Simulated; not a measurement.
**CHClGaNO (SMILES O=C=[N][GaH][Cl]): BLYP/6-31G(d) (spherical functions)**

What is the energy change on altering one bond length of CHClGaNO at BLYP/6-31G* (spherical functions)? 

The calculation is run with an electronic-structure code.

153 further runs of the same task are left out: 153 set aside as unsound or not needed. Runs told in other sessions of the task aren't counted.

## 1. The structure to begin with

CHClGaNO has 6 atoms, charge 0, and is taken as a singlet. As SMILES, `O=C=[N][GaH][Cl]`. The shape is that of a PBE0-D4/def2-TZVP optimisation. This is one conformer, not always the lowest.

Bond lengths: O1–C2 1.163 Å, C2–N3 1.203 Å, N3–Ga4 1.824 Å, Ga4–Cl5 2.132 Å, Ga4–H6 1.540 Å. Angles: O1–C2–N3 176.4°, C2–N3–Ga4 142.4°, N3–Ga4–Cl5 115.2°, N3–Ga4–H6 121.8°, Cl5–Ga4–H6 123.0°.

## 2. A single-point energy at BLYP/6-31G(d) (spherical functions)

Input file input.yaml:

```yaml
crystal:
  periodic: [false, false, false]
  atoms:
    - {symbol: O, position_ang: [-0.700200, -2.626600, -0.696700]}
    - {symbol: C, position_ang: [-0.691800, -1.486000, -0.467600]}
    - {symbol: N, position_ang: [-0.756800, -0.304700, -0.247900]}
    - {symbol: Ga, position_ang: [0.248500, 1.124400, 0.275700]}
    - {symbol: Cl, position_ang: [2.297400, 0.694600, 0.677800]}
    - {symbol: H, position_ang: [-0.354900, 2.534400, 0.412700]}
basis:
  gaussian: {orbitals: 6-31G_st_-spherical.json}
total_charge: 0
hamiltonian: {xc: {name: BLYP}}
accuracy: high
output: {orbitals: {seedname: orbitals}}
```

The basis set 6-31G* is read from a file made from the Basis Set Exchange's data (not shown).

Started as:

```bash
$ dft run input.yaml --threads 1 --pin off --max-ram 3480MiB --events-out events.jsonl --progress --plain --runs-dir runs
```

The program printed:

```text
Warning: RAYON_NUM_THREADS=1 ignored (pool sized by the plan → 1); use --threads N
Functional definition: BLYP
  name "BLYP"
  parameter beta = 0.0042
  parameter a = 0.04918
  parameter b = 0.132
  parameter c = 0.2533
  parameter d = 0.349
  exchange = b88_x(beta = beta)
  correlation = lyp_c(a = a, b = b, c = c, d = d)
1936 factors; integrals over basis functions are off by at most 5.4e-9 eV
mean field evaluation 1: about -69476.4562 eV, gradient 7.1e1 eV
mean field evaluation 2: about -69422.6811 eV, gradient 1.5e2 eV
mean field evaluation 4: about -69484.1772 eV, gradient 2.7e1 eV
mean field evaluation 8: about -69485.6191 eV, gradient 5.9e-1 eV
mean field evaluation 16: about -69485.6146 eV, gradient 4.6e-4 eV
mean field -69485.61458070 eV, -2553.5492367994 hartree, gradient 1.6e-8 eV, S^2 0.000000; 0 other end points of the search recorded, 0 dependent functions left out
reference -69485.61463289 eV, -2553.5492387174 hartree; 35, 35 occupied and 59, 59 virtual orbitals, 1936 factors
Total energy: -69485.61463289 eV, -2553.5492387174 hartree
```

Run time: 7.2 s. Hardware: 1 thread of Arm Neoverse V2, shared host; peak memory 0.23 GiB.

## 3. The distorted shape

Input file run.yaml:

```yaml
basis:
  gaussian:
    orbitals: 6-31G_st_-spherical.json
crystal:
  periodic: [false, false, false]
  atoms:
    - symbol: O
      position_ang: [-0.706920, -3.539041, -0.879972]
    - symbol: C
      position_ang: [-0.691800, -1.486000, -0.467600]
    - symbol: "N"
      position_ang: [-0.756800, -0.304700, -0.247900]
    - symbol: Ga
      position_ang: [0.248500, 1.124400, 0.275700]
    - symbol: Cl
      position_ang: [2.297400, 0.694600, 0.677800]
    - symbol: H
      position_ang: [-0.354900, 2.534400, 0.412700]
magnetization:
  spin_polarized: false
hamiltonian:
  xc: {name: BLYP}
accuracy: high
output: {orbitals: {seedname: orbitals}}
```

The basis set 6-31G* is read from a file made from the Basis Set Exchange's data (not shown).

Started as:

```bash
$ dft run run.yaml --threads 1 --pin off --max-ram 3480MiB --events-out events.jsonl --progress --plain --runs-dir runs
```

The program printed, cut to the lines that bear on the results:

```text
Warning: RAYON_NUM_THREADS=1 ignored (pool sized by the plan → 1); use --threads N
[... 9 set-up lines as earlier in the session ...]
1929 factors; integrals over basis functions are off by at most 1.0e-8 eV
mean field evaluation 1: about -69469.7943 eV, gradient 7.0e1 eV
mean field evaluation 2: about -69284.4765 eV, gradient 1.7e2 eV
mean field evaluation 4: about -69417.4587 eV, gradient 1.2e2 eV
mean field evaluation 8: about -69478.9196 eV, gradient 8.7e-1 eV
mean field evaluation 16: about -69473.9552 eV, gradient 1.8e1 eV
mean field -69478.92893896 eV, -2553.3035439973 hartree, gradient 3.3e-8 eV, S^2 0.000000; 0 other end points of the search recorded, 0 dependent functions left out
reference -69478.92899389 eV, -2553.3035460159 hartree; 35, 35 occupied and 59, 59 virtual orbitals, 1929 factors
Total energy: -69478.92899389 eV, -2553.3035460159 hartree
```

Run time: 8.1 s. Hardware: 1 thread of Arm Neoverse V2, shared host; peak memory 0.23 GiB.

## 4. Summary of results

Level: BLYP/6-31G* (spherical functions).

| quantity | value |
| --- | --- |
| first shape: total energy | -2553.54924 Eh |
| first shape: HOMO energy | -7.09 eV |
| first shape: LUMO energy | -2.46 eV |
| first shape: HOMO–LUMO gap | 4.63 eV |
| distorted shape: total energy | -2553.30355 Eh |
| distorted shape: HOMO energy | -5.19 eV |
| distorted shape: LUMO energy | -4.64 eV |
| distorted shape: HOMO–LUMO gap | 0.55 eV |
| energy change with the O1–C2 bond stretched from 1.163 to 2.094 Å | 6.686 eV |

**Reading.** With the O1–C2 bond stretched from 1.163 to 2.094 Å the energy rises by 6.69 eV (154 kcal/mol). The first shape isn't relaxed at this level, so the change isn't measured from a minimum. A restricted reference can't describe the breaking bond well at this length.
